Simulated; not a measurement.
# ZrTiO4: the cell at several levels of theory

Cell and atoms of ZrTiO4 in the tetragonal host structure are relaxed in turn with PBE and r2SCAN. This is a trial cell built on a prototype, not taken from a measured structure, and it needn't be the compound's ground state.

The runs shown are made with an electronic-structure code. PAW datasets, plane waves, zero pressure. These are computed values for a spin-unpolarised cell that may be hypothetical; none is a measurement.

## Step 1: Starting point

This is the cell as the run starts from it, not yet at rest; its lengths are not the crystal's.

Space group P2_1/m (No. 11), monoclinic; conventional cell a = 5.066 Å, b = 3.485 Å, c = 6.970 Å, β = 90.0°, 10.26 Å³ an atom. Around Zr lie 4 O at 2.01 Å; around O lie 1 Zr at 2.01 Å and 1 Ti at 2.01 Å; around O lie 2 Zr at 2.01 Å; around Ti lie 4 O at 2.01 Å.

Structure file:

```
Zr O Ti
1.0
     5.06607    0.00000    0.00000
     0.00000    3.48524    0.00000
     0.00000    0.00000    6.97048
Zr O Ti
2 8 2
Direct
  0.25000 0.25000 0.12500
  0.75000 0.75000 0.87500
  0.44721 0.25000 0.87500
  0.55279 0.75000 0.12500
  0.05279 0.75000 0.12500
  0.94721 0.25000 0.87500
  0.44721 0.25000 0.37500
  0.55279 0.75000 0.62500
  0.05279 0.75000 0.62500
  0.94721 0.25000 0.37500
  0.25000 0.25000 0.62500
  0.75000 0.75000 0.37500
```

## Step 2: Relaxing with PBE

The input, input.yaml:

```yaml
crystal:
  lattice:
    - [5.06607314, 0.0, 0.0]
    - [0.0, 3.48524166, 0.0]
    - [0.0, 0.0, 6.97048332]
  atoms:
    - { symbol: Zr, position: [0.25, 0.25, 0.125] }
    - { symbol: Zr, position: [0.75, 0.75, 0.875] }
    - { symbol: O, position: [0.44720788, 0.25, 0.875] }
    - { symbol: O, position: [0.55279212, 0.75, 0.125] }
    - { symbol: O, position: [0.05279212, 0.75, 0.125] }
    - { symbol: O, position: [0.94720788, 0.25, 0.875] }
    - { symbol: Ti, position: [0.25, 0.25, 0.625] }
    - { symbol: Ti, position: [0.75, 0.75, 0.375] }
    - { symbol: O, position: [0.44720788, 0.25, 0.375] }
    - { symbol: O, position: [0.55279212, 0.75, 0.625] }
    - { symbol: O, position: [0.05279212, 0.75, 0.625] }
    - { symbol: O, position: [0.94720788, 0.25, 0.375] }
kpoints:
  mp_grid: { grid: [4, 6, 4] }
hamiltonian:
  xc: pbe
scf:
  occupations: { method: fermi_dirac, width: 0.02 }
relax:
  f_tol: 0.005
  cell: {}
output:
  write_density: true
  write_potential: true
  elf: true
  volumetric_format: npy
```

Output:

```text
Engine: dft, x86_64-unknown-linux-gnu
Pseudopotentials: kind: paw
Pseudopotential: Zr, paw, valence charge 12, recommended cutoff 420 eV (normal), Zr.paw
Pseudopotential: O, paw, valence charge 6, recommended cutoff 420 eV (normal), O.paw
Pseudopotential: Ti, paw, valence charge 12, recommended cutoff 420 eV (normal), Ti.paw
Functional definition: PBE
  parameter kappa = 0.804
  parameter beta = 0.06672455060314922
  exchange = pbe_x(kappa = kappa, mu = beta*pi^2/3)
  correlation = pbe_c(beta = beta)
Crystal: 12 atoms, lattice volume = 123.074 Å³
Basis set: ecut = 420 eV, 2421 PW (Γ), exchange–correlation on 72×48×96 points (8 copies of the dense FFT grid, shifted against one another)
Bands: 60, of which v1, the nominal top of the filled ones, is band 48 counted from 1 (47 counted from 0)
Symmetry: 4 space group operations
Space group: P21/m (ITA 11), of the structure as read, at distance tolerance 5.0e-5 Å
k-points: 40 of 96
Non-local potential: Zr, projectors of the file, l = 0: 3, l = 1: 2, l = 2: 2, l = 3: 2
Non-local potential: O, projectors of the file, l = 0: 2, l = 1: 2, l = 2: 1
Non-local potential: Ti, projectors of the file, l = 0: 3, l = 1: 2, l = 2: 3, l = 3: 1
PAW form: soft (Blöchl's): semilocal exchange-correlation on the pseudo side does not see the compensation charge
PAW one-centre angular grid: Zr, 590 points (default); XC on 64 Gauss nodes
PAW one-centre angular grid: O, 110 points (default); XC on 64 Gauss nodes
PAW one-centre angular grid: Ti, 590 points (default); XC on 64 Gauss nodes
Initial density: superposition of atomic densities (neutral atoms: chi_scale 0, normalization atom), corrected by the library's trained network
Initial wavefunctions: pseudopotential atomic-orbital guess
Functional: x = pbe(κ = 0.804, μ = 0.2195149727645171), c = pbe(β = 0.06672455060314922)
SCF iter   1: F=—  HF=-17923.278600 eV  |F-HF|=—  |Δ(HF+E_count)|=         —  Δρ=4.10e-3  dr2=9.13e-3  ethr=1.77e-3  ⟨swp⟩=6.0  Hψ=8836  notcnv=0  defer=4
preconditioner: auto → Resta (q_TF=auto, 2.618 Å⁻¹)  ε∞=6.0  [insulator: Δε(μ)=2.348 eV  Ē_g=12.995 eV  σ=0.020 eV  W_gap=1.00  n_scr=38 (ndim 8)  ℏωp=29.2 eV  f_vac=0.017  D(μ)=0.00/eV (n_scr^D=0)  ε∞_Penn≈6.0]
SCF iter   2: F=—  HF=-17923.279684 eV  |F-HF|=—  |Δ(HF+E_count)|=   1.08e-3  Δρ=2.50e-3  dr2=3.92e-3  ethr=9.51e-6  ⟨swp⟩=2.0  Hψ=4716  notcnv=0  defer=320
SCF iter   3: F=—  HF=-17923.280502 eV  |F-HF|=—  |Δ(HF+E_count)|=   8.18e-4  Δρ=1.37e-3  dr2=1.52e-3  ethr=4.08e-6  ⟨swp⟩=2.0  Hψ=3238  notcnv=0  defer=320
SCF iter   4: F=—  HF=-17923.280915 eV  |F-HF|=—  |Δ(HF+E_count)|=   4.13e-4  Δρ=2.37e-4  dr2=6.95e-5  ethr=1.58e-6  ⟨swp⟩=2.0  Hψ=3021  notcnv=0  defer=320
SCF iter   5: F=—  HF=-17923.280466 eV  |F-HF|=—  |Δ(HF+E_count)|=   4.48e-4  Δρ=1.26e-4  dr2=1.65e-5  ethr=7.24e-8  ⟨swp⟩=2.0  Hψ=3024  notcnv=0  defer=320
SCF iter   6: F=—  HF=-17923.280474 eV  |F-HF|=—  |Δ(HF+E_count)|=   7.92e-6  Δρ=3.74e-5  dr2=2.25e-6  ethr=1.72e-8  ⟨swp⟩=2.0  Hψ=3217  notcnv=0  defer=320
SCF iter   7: F=—  HF=-17923.280475 eV  |F-HF|=—  |Δ(HF+E_count)|=   7.72e-7  Δρ=2.77e-5  dr2=9.36e-7  ethr=2.34e-9  ⟨swp⟩=2.0  Hψ=3312  notcnv=0  defer=320
SCF iter   8: F=-17923.280475 eV  HF=-17923.280475 eV  |F-HF|=1.10e-8  |Δ(HF+E_count)|=   3.03e-8  Δρ=8.18e-6  dr2=8.50e-8  ethr=1.04e-10  ⟨swp⟩=6.3  Hψ=14838  notcnv=0
SCF 1 converged in 8 iterations: F = -17923.280475 eV  dr2 = 8.50e-8
relax step   1: F+E_penalty+E_count = -17923.28047515 eV  Δ(F+E_penalty+E_count) = +0.000e0 eV  max|allowed force component| = 2.026e0 eV/Å  Δτ_max = 0.0000 Å  P = +8.784 GPa  Ω = 123.074 Å³  (8 SCF iters, dr2 threshold 1.00e-7 eV, accepted)
[... from here on, the SCF cycles and remarks between the steps are left out, and one step in 2 is shown ...]
relax step   2: F+E_penalty+E_count = -17923.86044886 eV  Δ(F+E_penalty+E_count) = -5.800e-1 eV  max|allowed force component| = 9.909e-1 eV/Å  Δτ_max = 0.1082 Å  P = -2.100 GPa  Ω = 127.979 Å³  energy of the carried Pulay correction = -2.464e-2 eV  (9 SCF iters, dr2 threshold 1.20e-6 eV, accepted)
relax step   4: F+E_penalty+E_count = -17924.18846393 eV  Δ(F+E_penalty+E_count) = -1.385e-1 eV  max|allowed force component| = 1.067e0 eV/Å  Δτ_max = 0.1951 Å  P = +1.155 GPa  Ω = 130.714 Å³  energy of the carried Pulay correction = -3.797e-2 eV  (9 SCF iters, dr2 threshold 1.20e-6 eV, accepted)
relax step   6: F+E_penalty+E_count = -17924.28464139 eV  Δ(F+E_penalty+E_count) = -8.998e-2 eV  max|allowed force component| = 4.202e-1 eV/Å  Δτ_max = 0.0474 Å  P = -0.630 GPa  Ω = 132.289 Å³  energy of the carried Pulay correction = -4.552e-2 eV  (7 SCF iters, dr2 threshold 1.20e-6 eV, accepted)
relax step   8: F+E_penalty+E_count = -17924.33077503 eV  Δ(F+E_penalty+E_count) = -1.841e-2 eV  max|allowed force component| = 2.715e-1 eV/Å  Δτ_max = 0.0456 Å  P = +0.442 GPa  Ω = 133.253 Å³  energy of the carried Pulay correction = -5.009e-2 eV  (7 SCF iters, dr2 threshold 1.20e-6 eV, accepted)
relax step  10: F+E_penalty+E_count = -17924.34903026 eV  Δ(F+E_penalty+E_count) = -1.064e-2 eV  max|allowed force component| = 1.649e-1 eV/Å  Δτ_max = 0.0261 Å  P = +0.779 GPa  Ω = 134.292 Å³  energy of the carried Pulay correction = -5.498e-2 eV  (7 SCF iters, dr2 threshold 1.20e-6 eV, accepted)
relax step  12: F+E_penalty+E_count = -17924.37275408 eV  Δ(F+E_penalty+E_count) = -8.160e-3 eV  max|allowed force component| = 1.595e-1 eV/Å  Δτ_max = 0.0318 Å  P = -0.069 GPa  Ω = 134.639 Å³  energy of the carried Pulay correction = -5.661e-2 eV  (7 SCF iters, dr2 threshold 1.20e-6 eV, accepted)
relax step  14: F+E_penalty+E_count = -17924.39794674 eV  Δ(F+E_penalty+E_count) = -1.431e-2 eV  max|allowed force component| = 1.348e-1 eV/Å  Δτ_max = 0.0286 Å  P = -0.074 GPa  Ω = 134.417 Å³  energy of the carried Pulay correction = -5.556e-2 eV  (6 SCF iters, dr2 threshold 1.20e-6 eV, accepted)
relax step  16: F+E_penalty+E_count = -17924.41099632 eV  Δ(F+E_penalty+E_count) = -1.653e-3 eV  max|allowed force component| = 6.435e-2 eV/Å  Δτ_max = 0.0176 Å  P = -0.235 GPa  Ω = 133.801 Å³  energy of the carried Pulay correction = -5.267e-2 eV  (7 SCF iters, dr2 threshold 3.44e-7 eV, accepted)
relax step  18: F+E_penalty+E_count = -17924.41850616 eV  Δ(F+E_penalty+E_count) = -5.204e-3 eV  max|allowed force component| = 5.608e-2 eV/Å  Δτ_max = 0.0208 Å  P = +0.164 GPa  Ω = 132.945 Å³  energy of the carried Pulay correction = -4.863e-2 eV  (7 SCF iters, dr2 threshold 3.02e-7 eV, accepted)
relax step  20: F+E_penalty+E_count = -17924.42193864 eV  Δ(F+E_penalty+E_count) = -7.588e-4 eV  max|allowed force component| = 1.572e-2 eV/Å  Δτ_max = 0.0057 Å  P = -0.014 GPa  Ω = 132.544 Å³  energy of the carried Pulay correction = -4.673e-2 eV  (5 SCF iters, dr2 threshold 7.03e-7 eV, accepted)
relax step  22: F+E_penalty+E_count = -17924.42196718 eV  Δ(F+E_penalty+E_count) = -2.763e-4 eV  max|allowed force component| = 1.140e-2 eV/Å  Δτ_max = 0.0036 Å  P = +0.015 GPa  Ω = 132.582 Å³  energy of the carried Pulay correction = -4.691e-2 eV  (7 SCF iters, dr2 threshold 2.17e-8 eV, accepted)
relax step  24: F+E_penalty+E_count = -17924.42208866 eV  Δ(F+E_penalty+E_count) = -1.050e-4 eV  max|allowed force component| = 2.722e-3 eV/Å  Δτ_max = 0.0011 Å  P = +0.011 GPa  Ω = 132.569 Å³  energy of the carried Pulay correction = -4.685e-2 eV  (7 SCF iters, dr2 threshold 2.77e-9 eV, accepted)
relax step  26: F+E_penalty+E_count = -17924.62579439 eV  Δ(F+E_penalty+E_count) = -5.526e-2 eV  max|allowed force component| = 2.857e-1 eV/Å  Δτ_max = 0.0960 Å  P = -0.142 GPa  Ω = 134.313 Å³  energy of the carried Pulay correction = -8.842e-3 eV  (8 SCF iters, dr2 threshold 1.20e-6 eV, accepted)
relax step  28: F+E_penalty+E_count = -17924.62964562 eV  Δ(F+E_penalty+E_count) = -3.851e-3 eV  max|allowed force component| = 1.366e-1 eV/Å  Δτ_max = 0.0369 Å  P = +0.247 GPa  Ω = 134.768 Å³  energy of the carried Pulay correction = -1.137e-2 eV  (13 SCF iters, accepted)
relax step  30: F+E_penalty+E_count = -17924.63663955 eV  Δ(F+E_penalty+E_count) = -6.994e-3 eV  max|allowed force component| = 6.608e-2 eV/Å  Δτ_max = 0.0294 Å  P = -0.071 GPa  Ω = 134.766 Å³  energy of the carried Pulay correction = -1.127e-2 eV  (12 SCF iters, accepted)
relax step  32: F+E_penalty+E_count = -17924.63911696 eV  Δ(F+E_penalty+E_count) = -9.458e-4 eV  max|allowed force component| = 4.026e-2 eV/Å  Δτ_max = 0.0037 Å  P = +0.057 GPa  Ω = 134.420 Å³  energy of the carried Pulay correction = -9.481e-3 eV  (6 SCF iters, dr2 threshold 1.36e-7 eV, accepted)
relax step  34: F+E_penalty+E_count = -17924.63936728 eV  Δ(F+E_penalty+E_count) = -3.158e-4 eV  max|allowed force component| = 8.419e-3 eV/Å  Δτ_max = 0.0026 Å  P = +0.008 GPa  Ω = 134.407 Å³  energy of the carried Pulay correction = -9.410e-3 eV  (7 SCF iters, dr2 threshold 1.60e-8 eV, accepted)
relax step  36: F+E_penalty+E_count = -17924.67054401 eV  Δ(F+E_penalty+E_count) = -3.110e-2 eV  max|allowed force component| = 5.351e-3 eV/Å  Δτ_max = 0.0000 Å  P = +0.233 GPa  Ω = 134.395 Å³  stress off target by 9.71e-1 GPa  SCF on the basis re-selected at this cell (its energy is not comparable with the rows above)  (9 SCF iters)
relax step  38: F+E_penalty+E_count = -17924.67339674 eV  Δ(F+E_penalty+E_count) = -2.853e-3 eV  max|allowed force component| = 2.929e-2 eV/Å  Δτ_max = 0.0045 Å  P = +0.045 GPa  Ω = 134.524 Å³  energy of the carried Pulay correction = -6.211e-4 eV  (11 SCF iters, accepted)
relax step  40: F+E_penalty+E_count = -17924.67643694 eV  Δ(F+E_penalty+E_count) = -3.040e-3 eV  max|allowed force component| = 4.037e-2 eV/Å  Δτ_max = 0.0129 Å  P = +0.059 GPa  Ω = 134.451 Å³  energy of the carried Pulay correction = -3.234e-4 eV  (12 SCF iters, accepted)
relax step  42: F+E_penalty+E_count = -17924.67757149 eV  Δ(F+E_penalty+E_count) = +1.730e-4 eV  max|allowed force component| = 2.504e-2 eV/Å  Δτ_max = 0.0039 Å  P = -0.026 GPa  Ω = 134.331 Å³  energy of the carried Pulay correction = +2.122e-4 eV  (6 SCF iters, dr2 threshold 2.51e-8 eV, accepted)
relax step  44: F+E_penalty+E_count = -17924.67781340 eV  Δ(F+E_penalty+E_count) = -8.288e-5 eV  max|allowed force component| = 8.863e-3 eV/Å  Δτ_max = 0.0010 Å  P = +0.026 GPa  Ω = 134.295 Å³  energy of the carried Pulay correction = +3.784e-4 eV  (6 SCF iters, dr2 threshold 3.07e-8 eV, accepted)
relax step  46: F+E_penalty+E_count = -17924.67908262 eV  Δ(F+E_penalty+E_count) = -1.329e-3 eV  max|allowed force component| = 1.056e-3 eV/Å  Δτ_max = 0.0000 Å  P = +0.008 GPa  Ω = 134.311 Å³  stress off target by 1.58e-1 GPa  SCF on the basis re-selected at this cell (its energy is not comparable with the rows above)  (7 SCF iters)
relax step  48: F+E_penalty+E_count = -17924.67957564 eV  Δ(F+E_penalty+E_count) = -1.068e-4 eV  max|allowed force component| = 3.872e-3 eV/Å  Δτ_max = 0.0008 Å  P = +0.001 GPa  Ω = 134.257 Å³  energy of the carried Pulay correction = +2.458e-4 eV  (6 SCF iters, dr2 threshold 6.30e-9 eV, accepted)
relax step  49: F+E_penalty+E_count = -17924.67922618 eV  Δ(F+E_penalty+E_count) = +3.495e-4 eV  max|allowed force component| = 3.797e-3 eV/Å  Δτ_max = 0.0000 Å  P = -0.003 GPa  Ω = 134.257 Å³  stress off target by 2.19e-2 GPa  SCF on the basis re-selected at this cell (its energy is not comparable with the rows above)  (6 SCF iters)
[... 1 line left out ...]
SCF converged after 6 iterations
Free energy (F): -17924.679226 eV
Harris-Foulkes:  -17924.679226 eV  (|F-HF|=1.09e-11)
Internal energy: -17924.679226 eV  (E = F + TS)
E sigma→0 (E₀):  -17924.679226 eV
Fermi energy:    11.011610 eV
--- Per-component energies (eV) ---
  E_band       = -569.672037
  E_kinetic    = 2618.354998
  E_local      = -5644.046059  (includes V_loc(G=0)·N_el)
  E_nonlocal   = 540.932000
  E_hartree    = 2039.391221
  E_xc         = -1115.384851
  E_vxc        = -1387.913606  (∫ρ·V_xc dr)
  E_paw        = -9259.641942  (= ΣΔE_a)
  E_vpaw       = -775.801586  (= ΣTr[D̂ρ^β])
  E_aug_tail   = 0.020038  (compensation charges beyond the density's cutoff)
  E_ewald      = -7104.304632
  E_smearing   = -0.000000  (= −TS)
  E_closure    = 0.000000  (closes the sum)
  Σ components = -17924.679226   (vs F -17924.679226, Δ=0.00e0)
--- Forces (eV/Å), atoms counted from 1 ---
  atom   1  Zr     0.00150301     0.00000000    -0.00224700
  atom   2  Zr    -0.00150301     0.00000000     0.00224700
  atom   3  O     -0.00000770     0.00000000     0.00117676
  atom   4  O      0.00000770    -0.00000000    -0.00117676
  atom   5  O     -0.00322464     0.00000000     0.00024589
  atom   6  O      0.00322464    -0.00000000    -0.00024589
  atom   7  Ti     0.00000881     0.00000000    -0.00039864
  atom   8  Ti    -0.00000881    -0.00000000     0.00039864
  atom   9  O      0.00247658     0.00000000     0.00379689
  atom  10  O     -0.00247658    -0.00000000    -0.00379689
  atom  11  O      0.00103312     0.00000000    -0.00011993
  atom  12  O     -0.00103312    -0.00000000     0.00011993
  max |Σ_I F_I| component: 4.34e-19 eV/Å
--- Stress (GPa, compression-positive) ---
       -0.010939       0.000000       0.018093
        0.000000      -0.008553       0.000000
        0.018093       0.000000       0.011926
  P = ⅓ Tr σ = -0.0025 GPa (-0.025 kbar)
--- Band table (eV; the first three rows and the last of 40) ---
[... 4 lines left out ...]
--- Relaxed structure (45 steps of the walk, 41 accepted, 4 SCFs on fresh bases) ---
  F+E_penalty+E_count = -17924.67922618 eV   max|allowed force component| = 3.797e-3 eV/Å   (the final SCF, on the basis selected at the relaxed cell)
  cell:  # Å, volume = 134.2571 Å³
    - [5.338071535421234, 0.0, 0.6058721211831267]
    - [0.0, 3.4654761980723623, 0.0]
    - [0.8336282161848146, 0.0, 7.352164419622806]
  atoms:
    - { symbol: Zr, position: [0.2529601606097289, 0.24999999999999994, 0.168704500719618] }
    - { symbol: Zr, position: [0.7470398393902709, 0.7499999999999999, 0.8312954992803823] }
    - { symbol: O, position: [0.4383196162097909, 0.24999999999999994, 0.8736259549902183] }
    - { symbol: O, position: [0.561680383790209, 0.7499999999999999, 0.12637404500978125] }
    - { symbol: O, position: [0.06298680937512612, 0.7499999999999999, 0.1381230229806111] }
    - { symbol: O, position: [0.937013190624874, 0.24999999999999994, 0.8618769770193885] }
    - { symbol: Ti, position: [0.2759627411345812, 0.24999999999999994, 0.6657220467969236] }
    - { symbol: Ti, position: [0.7240372588654189, 0.7499999999999999, 0.3342779532030761] }
    - { symbol: O, position: [0.4030810294133027, 0.24999999999999994, 0.39793488510475217] }
    - { symbol: O, position: [0.5969189705866971, 0.7499999999999999, 0.6020651148952479] }
    - { symbol: O, position: [0.11803637579874866, 0.7499999999999999, 0.643143838665171] }
    - { symbol: O, position: [0.8819636242012512, 0.24999999999999994, 0.35685616133482867] }
```

Wall time 80 s (1 × NVIDIA H100 80GB HBM3 with 2 threads of AMD EPYC 7R13 (Zen 3), shared host); peak host memory 1.3 GiB.

Step by step: (the first and last twelve)

```tsv
step	energy change (meV/atom)	largest force (eV/Å)	pressure (GPa)	volume (Å³/atom)
1	0.0	2.0264	8.78	10.256
2	-48.3	0.9909	-2.10	10.665
3	-64.1	0.7080	-0.33	10.664
4	-75.7	1.0666	1.16	10.893
5	-76.2	1.2498	0.44	10.955
6	-83.7	0.4202	-0.63	11.024
7	-86.0	0.3031	0.08	11.044
8	-87.5	0.2715	0.44	11.104
9	-88.2	0.1228	0.50	11.201
10	-89.0	0.1649	0.78	11.191
11	-90.3	0.1276	-0.20	11.223
12	-91.0	0.1595	-0.07	11.220
38	-116.1	0.0293	0.05	11.210
39*	-116.2	0.1261	0.01	11.169
40	-116.3	0.0404	0.06	11.204
41	-116.4	0.0200	-0.03	11.191
42	-116.4	0.0250	-0.03	11.194
43	-116.4	0.0222	0.01	11.192
44	-116.4	0.0089	0.03	11.191
45	-116.4	0.0008	-0.01	11.193
46	-116.6	0.0011	0.01	11.193
47	-116.6	0.0075	-0.03	11.190
48	-116.6	0.0039	0.00	11.188
49	-116.6	0.0038	0.00	11.188
```

A star marks a trial step that the optimiser took back.

Step 46 solves the same cell on a plane-wave basis chosen anew, so the energy can jump there without a move.

The table lists every geometry solved, with passes on a fresh basis, whose energies don't compare exactly with the rows above.

```
                       before    after    change
                a (Å)   5.066    5.372   +6.05 %
                b (Å)   3.485    3.465   -0.57 %
                c (Å)   6.970    7.399   +6.15 %
                β (°)  90.000  102.944  +14.38 %
     volume (Å³/atom)  10.256   11.188   +9.09 %
shortest distance (Å)   2.009    1.931   -3.87 %
          space group  P2_1/m   P2_1/m      same
```

Density in a lattice plane of the grid's cell (edges 5.37 and 7.40 Å, at 0.250 of the third edge), which holds Zr and O and Ti.

Ten even steps from '0' (0.02 e/Å³) to '9' (9.65 e/Å³):
```
000000122100000011
300000256410000255
510000146510000257
310000012210000023
000133100000000000
000389620000000000
000389830000000000
000035420000000000
000000100000000000
000000110000000000
000001343100000110
000001476200002452
100000244200002575
100000011000000243
001232100000000000
001333310000000000
001333420000000000
000133310000000000
000001100000000000
000000000000000000
```
Columns run along the first of these edges and rows up along the second, over one cell in 18 and 20 even steps from the bottom left corner. Atoms in the plane (fractional): Zr at (0.25, 0.17), O at (0.44, 0.87), O at (0.94, 0.86), Ti at (0.28, 0.67), O at (0.40, 0.40), O at (0.88, 0.36).

ELF in the same plane.

Values, 12 rows by 8 columns:
```
0.84 0.22 0.52 0.77 0.79 0.26 0.46 0.78
0.71 0.45 0.21 0.79 0.73 0.50 0.33 0.73
0.71 0.23 0.61 0.26 0.61 0.27 0.12 0.66
0.10 0.34 0.12 0.64 0.04 0.04 0.02 0.11
0.02 0.06 0.57 0.48 0.03 0.02 0.02 0.02
0.13 0.05 0.43 0.69 0.45 0.03 0.31 0.55
0.75 0.07 0.75 0.48 0.81 0.09 0.76 0.78
0.84 0.10 0.28 0.80 0.80 0.14 0.73 0.48
0.55 0.62 0.77 0.28 0.31 0.07 0.37 0.75
0.06 0.76 0.10 0.80 0.04 0.03 0.03 0.12
0.02 0.35 0.83 0.68 0.04 0.02 0.01 0.02
0.34 0.02 0.12 0.43 0.37 0.04 0.20 0.61
```
Columns run along the first of these edges and rows up along the second, over one cell in 8 and 12 even steps from the bottom left corner. Atoms in the plane (fractional): Zr at (0.25, 0.17), O at (0.44, 0.87), O at (0.94, 0.86), Ti at (0.28, 0.67), O at (0.40, 0.40), O at (0.88, 0.36).

Both are smooth fields of the valence electrons: close to the nuclei they are not physical.

Maxima of ELF outside the ion cores: 0.84 in the shell around O, 0.6 Å from O.

(Continued in part 2 of 2.)
